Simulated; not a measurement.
# CH3Cl3OSi: molecular dynamics, part 2 of 2

Purpose: to follow the molecule's vibrations and see whether its bonds hold. The start is relaxed first. Runs: 100 steps of 0.5 fs under a Langevin thermostat, set from 1000 K to 2000 K by a schedule; 100 steps of 0.25 fs at constant energy (fourth-order Milne integrator), with velocities drawn for 300 K; 100 steps of 0.5 fs under a Langevin thermostat at 1000 K. SMILES of the start: CO[Si](Cl)(Cl)Cl.

RKS LDA/6-31G. The steps go on from the part before.

### Step 10. Frames from the trajectory

Extended XYZ, with forces in eV/Å:

```xyz
9
time_fs=3.0 T=225 dE=0.0681
Si    0.116   -0.062    0.097   -0.010    0.215   -0.160
Cl    0.316    0.220    2.211   -0.008    0.003    0.092
Cl    1.970    0.225   -0.883    0.079   -0.002   -0.022
Cl   -1.326    1.363   -0.640    0.037   -0.053    0.063
O    -0.374   -1.630   -0.266    0.547   -0.150   -0.063
C    -1.556   -2.240    0.239   -0.472   -1.307    0.403
H    -1.616   -2.231    1.357    0.264   -0.097   -0.325
H    -2.417   -1.703   -0.132   -0.837    0.402   -0.328
H    -1.637   -3.310   -0.137    0.399    0.989    0.340
9
time_fs=6.2 T=190 dE=0.0992
Si    0.116   -0.066    0.105   -0.042    0.418   -0.321
Cl    0.317    0.209    2.212   -0.017    0.009    0.191
Cl    1.959    0.229   -0.881    0.175    0.003   -0.051
Cl   -1.321    1.363   -0.652    0.071   -0.107    0.127
O    -0.379   -1.623   -0.273    0.986   -0.254   -0.137
C    -1.533   -2.234    0.252   -2.117    0.666    0.101
H    -1.623   -2.176    1.354    0.332   -0.085    0.063
H    -2.419   -1.671   -0.156    0.127   -0.340    0.206
H    -1.653   -3.269   -0.073    0.485   -0.310   -0.181
9
time_fs=9.5 T=171 dE=0.1164
Si    0.115   -0.068    0.113   -0.057    0.607   -0.461
Cl    0.319    0.200    2.213   -0.025    0.021    0.283
Cl    1.948    0.234   -0.880    0.282    0.018   -0.081
Cl   -1.315    1.363   -0.663    0.085   -0.134    0.183
O    -0.378   -1.617   -0.280    0.972   -0.337   -0.156
C    -1.527   -2.223    0.265   -2.054    1.237   -0.125
H    -1.597   -2.131    1.357    0.208   -0.073    0.352
H    -2.417   -1.668   -0.163    0.247   -0.494    0.335
H    -1.623   -3.254   -0.024    0.343   -0.845   -0.329
9
time_fs=12.5 T=205 dE=0.0855
Si    0.115   -0.069    0.118   -0.049    0.758   -0.555
Cl    0.320    0.190    2.215   -0.033    0.033    0.345
Cl    1.939    0.237   -0.879    0.389    0.041   -0.110
Cl   -1.310    1.362   -0.673    0.076   -0.128    0.225
O    -0.371   -1.614   -0.288    0.553   -0.385   -0.110
C    -1.536   -2.205    0.278   -0.322   -1.150    0.310
H    -1.556   -2.095    1.385    0.019   -0.162   -0.147
H    -2.401   -1.703   -0.144   -0.775    0.153   -0.181
H    -1.564   -3.298   -0.004    0.142    0.838    0.224
9
time_fs=15.5 T=216 dE=0.0764
Si    0.114   -0.067    0.121   -0.082    0.803   -0.608
Cl    0.322    0.181    2.217   -0.040    0.047    0.375
Cl    1.931    0.241   -0.878    0.500    0.067   -0.141
Cl   -1.305    1.362   -0.682    0.052   -0.105    0.253
O    -0.362   -1.613   -0.296   -0.066   -0.380   -0.003
C    -1.548   -2.195    0.292    0.480   -1.060    0.313
H    -1.513   -2.073    1.403   -0.227   -0.119   -0.328
H    -2.441   -1.732   -0.136   -0.395    0.096   -0.066
H    -1.494   -3.285    0.032   -0.222    0.652    0.205
9
time_fs=18.8 T=148 dE=0.1379
Si    0.113   -0.062    0.123   -0.150    0.686   -0.618
Cl    0.323    0.171    2.221   -0.050    0.060    0.362
Cl    1.924    0.246   -0.877    0.613    0.096   -0.177
Cl   -1.300    1.361   -0.691    0.005   -0.059    0.266
O    -0.352   -1.614   -0.305   -0.618   -0.274    0.160
C    -1.558   -2.189    0.309    0.041    0.872   -0.382
H    -1.488   -2.059    1.399   -0.341    0.093    0.249
H    -2.512   -1.757   -0.130    0.851   -0.304    0.386
H    -1.439   -3.228    0.085   -0.351   -1.171   -0.246
9
time_fs=22.0 T=149 dE=0.1362
Si    0.111   -0.055    0.123   -0.194    0.427   -0.564
Cl    0.324    0.162    2.226   -0.065    0.072    0.296
Cl    1.918    0.251   -0.877    0.702    0.117   -0.208
Cl   -1.294    1.359   -0.700   -0.067    0.015    0.257
O    -0.346   -1.617   -0.313   -0.999   -0.175    0.362
C    -1.566   -2.180    0.323    1.188   -0.782   -0.218
H    -1.495   -2.037    1.413   -0.244    0.127    0.195
H    -2.515   -1.804   -0.093    0.161    0.184   -0.134
H    -1.419   -3.255    0.121   -0.483    0.014    0.014
9
time_fs=25.0 T=124 dE=0.1596
Si    0.109   -0.047    0.120   -0.224    0.082   -0.468
Cl    0.325    0.153    2.232   -0.080    0.081    0.193
Cl    1.915    0.255   -0.877    0.750    0.125   -0.228
Cl   -1.289    1.358   -0.707   -0.147    0.098    0.232
O    -0.346   -1.620   -0.319   -1.131   -0.107    0.570
C    -1.565   -2.176    0.336    1.805   -1.753    0.451
H    -1.524   -2.007    1.440   -0.060    0.011   -0.348
H    -2.502   -1.833   -0.070   -0.561    0.568   -0.586
H    -1.442   -3.288    0.153   -0.352    0.896    0.184
```

On run 2: The temperature starts at 300 K and averages 167 K in the second half, where it ranges from 118 to 219 K; a mean near half the start is what vibrations about a minimum give, since they share energy equally between motion and strain. The total energy strays from its start by at most 0.00 meV/atom, under 0.1 % of the mean kinetic energy, so a step of 0.25 fs is short enough over this time. No bond forms or breaks.

### Step 11. Run 3

100 steps of 0.5 fs under a Langevin thermostat at 1000 K, starting from the last frame of an earlier run, with new velocities.

Input file input.yaml:

```yaml
crystal:
  periodic: [false, false, false]
  atoms:
    - { symbol: Si, position_ang: [0.10891, -0.047099, 0.120495] }
    - { symbol: Cl, position_ang: [0.32515, 0.1531, 2.23167] }
    - { symbol: Cl, position_ang: [1.914477, 0.255289, -0.877427] }
    - { symbol: Cl, position_ang: [-1.288653, 1.358288, -0.706709] }
    - { symbol: O, position_ang: [-0.346412, -1.620414, -0.318761] }
    - { symbol: C, position_ang: [-1.565393, -2.176515, 0.335598] }
    - { symbol: H, position_ang: [-1.52348, -2.00662, 1.440509] }
    - { symbol: H, position_ang: [-2.50251, -1.833066, -0.069944] }
    - { symbol: H, position_ang: [-1.442251, -3.288082, 0.153484] }
basis:
  gaussian: { orbitals: "6-31G" }
hamiltonian:
  xc: lda
md:
  timestep: 0.5
  n_steps: 100
  ensemble: nvt_langevin
  temperature: 1000.0
  initial_velocities: maxwell_boltzmann
  seed: 409062
  friction: 0.02
```

Started as:

```
$ dft run input.yaml --threads 1 --pin off --max-ram 2048MiB --backend cpu --events-out ev --progress --plain --runs-dir out
```

Log, cut to the lines that bear on the results:

```text
Warning: RAYON_NUM_THREADS=1 ignored (pool sized by the plan → 1); use --threads N
[...]
Functional definition: SPW92
[...]
932 factors; integrals over basis functions are off by at most 1.6e-4 eV
[...]
mean field -48399.33535572 eV, -1778.6427680750 hartree, gradient 9.7e-6 eV, S^2 0.000000; 0 other end points of the search recorded, 0 dependent functions left out
[...]
reference -48399.33538624 eV, -1778.6427691964 hartree; 41, 41 occupied and 35, 35 virtual orbitals, 932 factors
md step     0: t =     0.00 fs  T =   888.9 K  F+E_penalty+E_count = -48399.33535572 eV  E_kin = 1.034080 eV  (26 SCF iters)
[...]
md step    12: t =     6.00 fs  T =   653.3 K  F+E_penalty+E_count = -48399.13946492 eV  E_kin = 0.760024 eV  (26 SCF iters)
[...]
md step    24: t =    12.00 fs  T =  1054.7 K  F+E_penalty+E_count = -48399.30954330 eV  E_kin = 1.226980 eV  (27 SCF iters)
[...]
md step    36: t =    18.00 fs  T =  1117.4 K  F+E_penalty+E_count = -48399.00687826 eV  E_kin = 1.299906 eV  (27 SCF iters)
[...]
md step    47: t =    23.50 fs  T =  1224.6 K  F+E_penalty+E_count = -48398.84355285 eV  E_kin = 1.424608 eV  (28 SCF iters)
md step    48: t =    24.00 fs  T =  1184.8 K  F+E_penalty+E_count = -48398.83986544 eV  E_kin = 1.378300 eV  (28 SCF iters)
```

### Step 12. The output, continued: dynamics from the last frame of an earlier run

The log, continued, cut to the lines that bear on the results:

```text
md step    49: t =    24.50 fs  T =  1002.9 K  F+E_penalty+E_count = -48398.80179288 eV  E_kin = 1.166744 eV  (28 SCF iters)
[...]
md step    62: t =    31.00 fs  T =   851.7 K  F+E_penalty+E_count = -48398.52745324 eV  E_kin = 0.990870 eV  (29 SCF iters)
[...]
md step    75: t =    37.50 fs  T =   874.0 K  F+E_penalty+E_count = -48398.46500314 eV  E_kin = 1.016716 eV  (27 SCF iters)
[...]
md step    88: t =    44.00 fs  T =   762.3 K  F+E_penalty+E_count = -48398.46121912 eV  E_kin = 0.886771 eV  (27 SCF iters)
[...]
md step    99: t =    49.50 fs  T =  1023.7 K  F+E_penalty+E_count = -48398.67858362 eV  E_kin = 1.190882 eV  (26 SCF iters)
[...]
md step   100: t =    50.00 fs  T =  1057.6 K  F+E_penalty+E_count = -48398.67879462 eV  E_kin = 1.230354 eV  (27 SCF iters)
Total energy: -48398.67882534 eV, -1778.6186410285 hartree
Atom 0 at     0.170006     0.030811    -0.238047 Å, force    -1.572790    -1.716435     1.844475 eV/Å
Atom 1 at     0.455482     0.099178     1.918845 Å, force     0.257234     0.211261     0.099826 eV/Å
Atom 2 at     1.996417     0.529853    -1.124777 Å, force     0.224515    -0.098007    -0.575700 eV/Å
Atom 3 at    -1.390020     1.509904    -0.497135 Å, force     0.208638    -0.179576    -0.451334 eV/Å
Atom 4 at    -0.407414    -1.638341    -0.372884 Å, force     1.581777     1.881858    -0.788604 eV/Å
Atom 5 at    -1.201593    -2.357936     0.545474 Å, force    -3.391398     2.239674     2.283333 eV/Å
Atom 6 at    -1.035179    -2.250281     1.720636 Å, force     0.256641     0.445783    -2.090064 eV/Å
Atom 7 at    -2.368467    -2.005025     0.382029 Å, force     2.428846    -1.120429     0.360458 eV/Å
Atom 8 at    -1.053985    -3.385652     0.356540 Å, force     0.006537    -1.664129    -0.682390 eV/Å
Dipole moment:    -0.159512    -0.328049    -0.063361 e Å
```

Wall time 6.2 min (1 thread of Arm Neoverse V1, shared host); peak memory 0.12 GiB.

### Step 13. What the atoms did

The trajectory, every 6 steps (energies from step 0):

```tsv
time (fs)	T (K)	potential energy change (meV/atom)
0.0	889	0.0
3.0	753	7.4
6.0	653	21.8
9.0	890	20.2
12.0	1055	2.9
15.0	976	16.0
18.0	1117	36.5
21.0	1064	71.3
24.0	1185	55.1
27.0	1101	68.0
30.0	969	83.6
33.0	829	90.4
36.0	1158	64.6
39.0	673	111.3
42.0	831	97.9
45.0	876	76.4
48.0	1255	52.9
50.0	1058	73.0
```

time (fs), T (K) and a bar:
```
      0.0        889 ###########
      2.0        761 #####
      4.5        728 ###
      6.5        760 #####
      8.5        814 #######
     11.0       1083 #####################
     13.0       1050 ###################
     15.0        976 ################
     17.5       1092 ######################
     19.5       1113 #######################
     21.5       1044 ###################
     24.0       1185 ##########################
     26.0       1055 ####################
     28.5       1005 #################
     30.5        906 ############
     32.5        825 ########
     35.0       1064 ####################
     37.0       1007 #################
     39.0        673 
     41.5        847 #########
     43.5        688 #
     45.5        991 ################
     48.0       1255 ##############################
     50.0       1058 ####################
```

### Step 14. Positions and forces

Positions (Å) and forces (eV/Å):

```xyz
9
time_fs=6.0 T=653 dE=0.1959
Si    0.105   -0.046    0.104    0.072    0.633   -1.098
Cl    0.332    0.135    2.194   -0.006    0.134    0.529
Cl    1.956    0.268   -0.904   -0.095   -0.032    0.103
Cl   -1.352    1.370   -0.689    0.283   -0.239    0.323
O    -0.387   -1.614   -0.290    0.525    0.813   -0.780
C    -1.469   -2.193    0.350   -2.839   -0.770    2.871
H    -1.433   -2.070    1.491    0.312    0.084   -0.795
H    -2.579   -1.886    0.156    1.750    0.125   -0.686
H    -1.405   -3.264    0.229   -0.003   -0.747   -0.467
9
time_fs=12.5 T=1115 dE=0.0281
Si    0.106   -0.029    0.061    0.287    0.446   -0.874
Cl    0.360    0.130    2.163    0.036    0.187    0.396
Cl    1.998    0.303   -0.955   -0.707   -0.120    0.316
Cl   -1.410    1.372   -0.659    0.428   -0.232    0.234
O    -0.423   -1.589   -0.274    1.427    0.740   -0.962
C    -1.435   -2.241    0.422   -0.261   -2.134   -0.484
H    -1.261   -2.241    1.471    0.282    0.044    1.643
H    -2.384   -1.788    0.233   -1.301    0.371   -0.329
H    -1.425   -3.318    0.094   -0.192    0.699    0.060
9
time_fs=19.0 T=1138 dE=0.4457
Si    0.106   -0.018    0.007    0.842    0.674   -0.099
Cl    0.388    0.126    2.150    0.045    0.186   -0.108
Cl    2.050    0.354   -1.022   -1.294   -0.232    0.561
Cl   -1.436    1.379   -0.625    0.399   -0.100    0.079
O    -0.451   -1.551   -0.276    0.727   -0.922   -0.069
C    -1.427   -2.349    0.505    0.197    1.915   -0.220
H    -1.107   -2.383    1.655   -0.962   -0.160   -2.312
H    -2.332   -1.746    0.187   -0.196   -0.759    1.467
H    -1.494   -3.262   -0.100    0.241   -0.603    0.702
9
time_fs=25.0 T=982 dE=0.5757
Si    0.108   -0.011   -0.061    1.198    0.670    0.976
Cl    0.415    0.121    2.136    0.003    0.143   -0.710
Cl    2.070    0.418   -1.075   -1.460   -0.342    0.576
Cl   -1.434    1.379   -0.591    0.134    0.199   -0.143
O    -0.464   -1.545   -0.316   -0.808   -2.163    1.150
C    -1.429   -2.408    0.581   -1.216    1.605   -6.172
H    -1.229   -2.570    1.569    1.289    0.094    3.179
H    -2.415   -1.884    0.365    0.680   -0.530    0.717
H    -1.452   -3.353   -0.012    0.180    0.325    0.427
9
time_fs=31.0 T=852 dE=0.8079
Si    0.121    0.004   -0.142    0.911   -0.399    1.803
Cl    0.432    0.117    2.100    0.014    0.139   -1.029
Cl    2.075    0.473   -1.112   -1.367   -0.424    0.422
Cl   -1.413    1.392   -0.572   -0.183    0.473   -0.353
O    -0.465   -1.573   -0.335   -1.530   -1.556    1.244
C    -1.451   -2.418    0.576    3.401   -1.862    0.273
H    -1.157   -2.623    1.683    0.472    1.300   -1.291
H    -2.460   -2.068    0.637   -0.989    0.650   -0.840
H    -1.277   -3.493    0.182   -0.729    1.679   -0.229
9
time_fs=37.5 T=874 dE=0.8704
Si    0.131    0.031   -0.217    0.200   -2.345    2.167
Cl    0.445    0.118    2.044    0.065    0.142   -0.980
Cl    2.073    0.509   -1.129   -1.125   -0.410    0.189
Cl   -1.396    1.426   -0.542   -0.445    0.648   -0.506
O    -0.457   -1.626   -0.327   -0.413    0.720   -0.557
C    -1.408   -2.429    0.595    0.010    4.462    0.952
H    -0.854   -2.232    1.572   -1.253   -0.648   -0.425
H    -2.573   -2.111    0.585    2.607   -0.176   -0.037
H    -1.316   -3.393    0.225    0.355   -2.393   -0.802
9
time_fs=44.0 T=762 dE=0.8741
Si    0.143    0.044   -0.259   -0.638   -2.868    2.396
Cl    0.445    0.106    1.980    0.140    0.180   -0.662
Cl    2.039    0.520   -1.122   -0.458   -0.265   -0.219
Cl   -1.389    1.460   -0.515   -0.402    0.550   -0.560
O    -0.446   -1.650   -0.338    0.916    2.111   -1.767
C    -1.323   -2.386    0.581    3.677   -1.781   -1.813
H    -0.848   -2.114    1.512   -0.435   -0.836    1.359
H    -2.316   -2.173    0.463   -3.173    1.375   -0.078
H    -1.247   -3.479    0.150    0.372    1.534    1.343
9
time_fs=50.0 T=1058 dE=0.6566
Si    0.170    0.031   -0.238   -1.573   -1.716    1.845
Cl    0.456    0.099    1.919    0.257    0.211    0.100
Cl    1.996    0.530   -1.125    0.225   -0.098   -0.576
Cl   -1.390    1.510   -0.497    0.209   -0.180   -0.451
O    -0.407   -1.638   -0.373    1.582    1.882   -0.789
C    -1.202   -2.358    0.545   -3.391    2.240    2.283
H    -1.035   -2.250    1.721    0.257    0.446   -2.090
H    -2.369   -2.005    0.382    2.429   -1.120    0.360
H    -1.054   -3.386    0.356    0.006   -1.664   -0.682
```

Reading of run 3. Against a set 1000 K the second half averages 949 K with a spread of 164 K. No bond forms or breaks.

### Step 15. Outcome

The summary covers parts 1 to 2.

| quantity | value |
| --- | --- |
| relaxation of the start | 9 moves, 0.082 eV lower |
| run 1: length | 100 steps of 0.5 fs |
| run 1: temperature, first and last step | 889 and 1297 K |
| run 1: temperature, second half | mean 1036 K, from 566 to 1581 K |
| run 1: potential energy, second half | +127 meV/atom from this run's first step |
| run 1: bonds formed or broken | 0 |
| run 2: length | 100 steps of 0.25 fs |
| run 2: temperature, first and last step | 300 and 124 K |
| run 2: temperature, second half | mean 167 K, from 118 to 219 K |
| run 2: potential energy, second half | +13 meV/atom from this run's first step |
| run 2: largest change of the total energy | 0.00 meV/atom |
| run 2: bonds formed or broken | 0 |
| run 3: length | 100 steps of 0.5 fs |
| run 3: temperature, first and last step | 889 and 1058 K |
| run 3: temperature, second half | mean 949 K, from 650 to 1281 K |
| run 3: potential energy, second half | +80 meV/atom from this run's first step |
| run 3: bonds formed or broken | 0 |

**Reading.** Mean temperatures of the second halves: 1036 K, 167 K, 949 K. No bond formed or broke in any run. 50 fs on 9 atoms is far too short and small for converged averages. The nuclei move classically, without zero-point motion, which matters most for hydrogen. The basis is very small, so the numbers are rough.
